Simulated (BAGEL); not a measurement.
# One shape, several levels: doublet CH4F2Ge+

Wanted: a comparison of 3 runs (ROHF/6-31G*, UHF/6-31G*, ROHF/cc-pVDZ) of doublet CH4F2Ge+. 

Program for the calculation: BAGEL 1.2.2.

### 1 Starting point

The species is CH4F2Ge+ (8 atoms), meant as a doublet with charge +1. As SMILES of the parent species, `F[CH2][GeH2][F]`. The shape comes from GFN2-xTB, which is rough for such elements, and wasn't checked as a minimum. This is one conformer, not always the lowest. That shape belongs to the parent species and isn't relaxed for this state.

Bond lengths: F1–C2 1.376 Å, C2–Ge3 1.998 Å, Ge3–F4 1.747 Å, C2–H5 1.091 Å, C2–H6 1.093 Å, Ge3–H7 1.505 Å, Ge3–H8 1.498 Å. Some angles: F1–C2–Ge3 107.9°, C2–Ge3–F4 104.0°, F1–C2–H5 107.0°, F1–C2–H6 107.3°, Ge3–C2–H5 113.6°, Ge3–C2–H6 111.2°, C2–Ge3–H7 116.6°, C2–Ge3–H8 113.7°, F4–Ge3–H7 101.7°, F4–Ge3–H8 103.0°.

### 2 A single-point energy at ROHF/6-31G(d) (density fitting with qzvpp-jkfit, spherical functions) (run 1)

Input file input.json:

```json
{ "bagel": [

{
  "title": "molecule",
  "basis": "6-31gs.json",
  "df_basis": "qzvpp-jkfit",
  "angstrom": true,
  "geometry": [
    { "atom": "F", "xyz": [      -1.506390,       1.247670,       0.108630 ] },
    { "atom": "C", "xyz": [      -0.162690,       1.040910,      -0.102120 ] },
    { "atom": "Ge", "xyz": [       0.223870,      -0.887940,       0.245570 ] },
    { "atom": "F", "xyz": [       0.418160,      -1.574310,      -1.349680 ] },
    { "atom": "H", "xyz": [       0.372460,       1.721220,       0.562600 ] },
    { "atom": "H", "xyz": [       0.047660,       1.304340,      -1.141870 ] },
    { "atom": "H", "xyz": [       1.551580,      -1.206050,       0.878900 ] },
    { "atom": "H", "xyz": [      -0.944650,      -1.645850,       0.797990 ] }
  ]
},

{ "title": "rohf", "charge": 1, "nopen": 1 },

{ "title": "print", "file": "orbitals.molden", "orbitals": true }

]}
```

The basis set 6-31G* is read from a file made from the Basis Set Exchange's data (not shown).

Command:

```console
$ BAGEL_NUM_THREADS=1 BAGEL input.json > input.out
```

Output:

```text
* using 1 threads per process

  ===============================================================
  ===============================================================

  *** Geometry ***

  { "atom" : "F", "xyz" : [     -2.846665,      2.357755,      0.205281 ] },
  { "atom" : "C", "xyz" : [     -0.307440,      1.967035,     -0.192979 ] },
  { "atom" : "Ge", "xyz" : [      0.423053,     -1.677963,      0.464060 ] },
[... 4 lines of this table left out ...]
  { "atom" : "H", "xyz" : [     -1.785130,     -3.110206,      1.507983 ] },

  Number of auxiliary basis functions:      567

  Since a DF basis is specified, we compute 2- and 3-index integrals:
    o Being stored without compression. Storage requirement is 0.031 GB

  Number of basis functions:       82
  Number of electrons      :       60

    * METHOD: MOLECULE                             0.30

  *** Open-shell HF ***

  === Nuclear Repulsion ===
   294.1856670841

      * DIIS with orbital gradients will be used.

  === ROHF iteration (6-31gs.json) ===
      0      -2313.47653258          0.04293933           0.17
      1      -2313.59978845          0.03485983           0.17
      2      -2313.66701882          0.02519408           0.17
[... 20 lines of this table left out ...]
     23      -2313.74460764          0.00000001           0.17
    * SCF iteration converged.

    * S^2 (ROHF) is 0.7500

    * Permanent dipole moment:
           (   -0.564719,    -1.447555,    -1.044992) a.u.

    * METHOD: ROHF                                 4.23

    * METHOD: PRINT                                0.01

  ===============================================================
```

Run time: 4.8 s. Hardware: 1 thread of Arm Neoverse V2, shared host; peak memory 0.14 GiB.

### 3 The energy at UHF/6-31G(d) (density fitting with qzvpp-jkfit, spherical functions) (run 2)

Input file calc.json:

```json
{ "bagel" : [

{
  "title" : "molecule",
  "basis" : "6-31gs.json",
  "df_basis" : "qzvpp-jkfit",
  "angstrom" : "true",
  "geometry" : [
    { "atom" : "F", "xyz" : [   -1.506390,    1.247670,    0.108630 ] },
    { "atom" : "C", "xyz" : [   -0.162690,    1.040910,   -0.102120 ] },
    { "atom" : "Ge", "xyz" : [    0.223870,   -0.887940,    0.245570 ] },
    { "atom" : "F", "xyz" : [    0.418160,   -1.574310,   -1.349680 ] },
    { "atom" : "H", "xyz" : [    0.372460,    1.721220,    0.562600 ] },
    { "atom" : "H", "xyz" : [    0.047660,    1.304340,   -1.141870 ] },
    { "atom" : "H", "xyz" : [    1.551580,   -1.206050,    0.878900 ] },
    { "atom" : "H", "xyz" : [   -0.944650,   -1.645850,    0.797990 ] }
  ]
},
{ "title" : "uhf", "charge" : 1, "nopen" : 1 },
{ "title" : "print", "file" : "orbitals.molden", "orbitals" : "true" }

]}
```

The basis set 6-31G* is read from a file made from the Basis Set Exchange's data (not shown).

Command:

```console
$ BAGEL_NUM_THREADS=1 BAGEL calc.json > calc.out
```

Output:

```text
* using 1 threads per process

  ===============================================================
  ===============================================================

  *** Geometry ***

  { "atom" : "F", "xyz" : [     -2.846665,      2.357755,      0.205281 ] },
  { "atom" : "C", "xyz" : [     -0.307440,      1.967035,     -0.192979 ] },
  { "atom" : "Ge", "xyz" : [      0.423053,     -1.677963,      0.464060 ] },
[... 4 lines of this table left out ...]
  { "atom" : "H", "xyz" : [     -1.785130,     -3.110206,      1.507983 ] },

  Number of auxiliary basis functions:      567

  Since a DF basis is specified, we compute 2- and 3-index integrals:
    o Being stored without compression. Storage requirement is 0.031 GB

  Number of basis functions:       82
  Number of electrons      :       60

    * METHOD: MOLECULE                             0.30

  *** Open-shell HF ***

  === Nuclear Repulsion ===
   294.1856670841

      * DIIS with orbital gradients will be used.

  === UHF iteration (6-31gs.json) ===
      0      -2313.47653258          0.04293933           0.17
      1      -2313.60516512          0.03464966           0.16
      2      -2313.67408763          0.02480411           0.16
[... 24 lines of this table left out ...]
     27      -2313.74869691          0.00000001           0.16
    * SCF iteration converged.

    * S^2 (UHF) is 0.7617

    * Permanent dipole moment:
           (   -0.553114,    -1.448177,    -1.048898) a.u.

    * METHOD: UHF                                  4.84

    * METHOD: PRINT                                0.01

  ===============================================================
```

It took 5.4 s on 1 thread of Arm Neoverse V2, shared host; peak memory 0.14 GiB.

### 4 A single-point energy at ROHF/cc-pVDZ (density fitting with qzvpp-jkfit) (run 3)

Input file calc.json:

```json
{ "bagel": [

{
  "title": "molecule",
  "basis": "cc-pvdz.json",
  "df_basis": "qzvpp-jkfit",
  "angstrom": true,
  "geometry": [
    { "atom": "F", "xyz": [   -1.506390,    1.247670,    0.108630 ] },
    { "atom": "C", "xyz": [   -0.162690,    1.040910,   -0.102120 ] },
    { "atom": "Ge", "xyz": [    0.223870,   -0.887940,    0.245570 ] },
    { "atom": "F", "xyz": [    0.418160,   -1.574310,   -1.349680 ] },
    { "atom": "H", "xyz": [    0.372460,    1.721220,    0.562600 ] },
    { "atom": "H", "xyz": [    0.047660,    1.304340,   -1.141870 ] },
    { "atom": "H", "xyz": [    1.551580,   -1.206050,    0.878900 ] },
    { "atom": "H", "xyz": [   -0.944650,   -1.645850,    0.797990 ] }
  ]
},
{
  "title": "rohf",
  "charge": 1,
  "nopen": 1
},
{
  "title": "print",
  "file": "orbitals.molden",
  "orbitals": true
}

]}
```

The basis set cc-pVDZ is read from a file made from the Basis Set Exchange's data (not shown).

Command:

```console
$ BAGEL_NUM_THREADS=1 BAGEL calc.json > calc.out
```

Output:

```text
* using 1 threads per process

  ===============================================================
  ===============================================================

  *** Geometry ***

  { "atom" : "F", "xyz" : [     -2.846665,      2.357755,      0.205281 ] },
  { "atom" : "C", "xyz" : [     -0.307440,      1.967035,     -0.192979 ] },
  { "atom" : "Ge", "xyz" : [      0.423053,     -1.677963,      0.464060 ] },
[... 4 lines of this table left out ...]
  { "atom" : "H", "xyz" : [     -1.785130,     -3.110206,      1.507983 ] },

  Number of auxiliary basis functions:      567

  Since a DF basis is specified, we compute 2- and 3-index integrals:
    o Being stored without compression. Storage requirement is 0.036 GB

  Number of basis functions:       89
  Number of electrons      :       60

    * METHOD: MOLECULE                             0.30

  *** Open-shell HF ***

  === Nuclear Repulsion ===
   294.1856670841

      * DIIS with orbital gradients will be used.

  === ROHF iteration (cc-pvdz.json) ===
      0      -2313.75264004          0.03222797           0.19
      1      -2313.88070132          0.02592937           0.18
      2      -2313.94605126          0.01750990           0.18
[... 19 lines of this table left out ...]
     22      -2314.02047182          0.00000001           0.18
    * SCF iteration converged.

    * S^2 (ROHF) is 0.7500

    * Permanent dipole moment:
           (   -0.574717,    -1.465078,    -1.080097) a.u.

    * METHOD: ROHF                                 4.42

    * METHOD: PRINT                                0.01

  ===============================================================
```

Wall time 5.1 s (1 thread of Arm Neoverse V2, shared host); peak memory 0.15 GiB.

### 5 The series

| run | level | energy (Eh) | ⟨S²⟩ | wall time |
| --- | --- | --- | --- | --- |
| 1 | ROHF/6-31G* (density fitting with qzvpp-jkfit, spherical functions) | -2313.744608 | 0.750 | 4.8 s |
| 2 | UHF/6-31G* (density fitting with qzvpp-jkfit, spherical functions) | -2313.748697 | 0.762 | 5.4 s |
| 3 | ROHF/cc-pVDZ (density fitting with qzvpp-jkfit) | -2314.020472 | 0.750 | 5.1 s |

### 6 Outcome

```
           quantity           value
run 3: total energy  -2314.02047 Eh
        run 3: ⟨S²⟩           0.750
```

In words: Over the runs the total energy spans 7.507 eV. All runs together took 15 s, the longest 5.4 s.
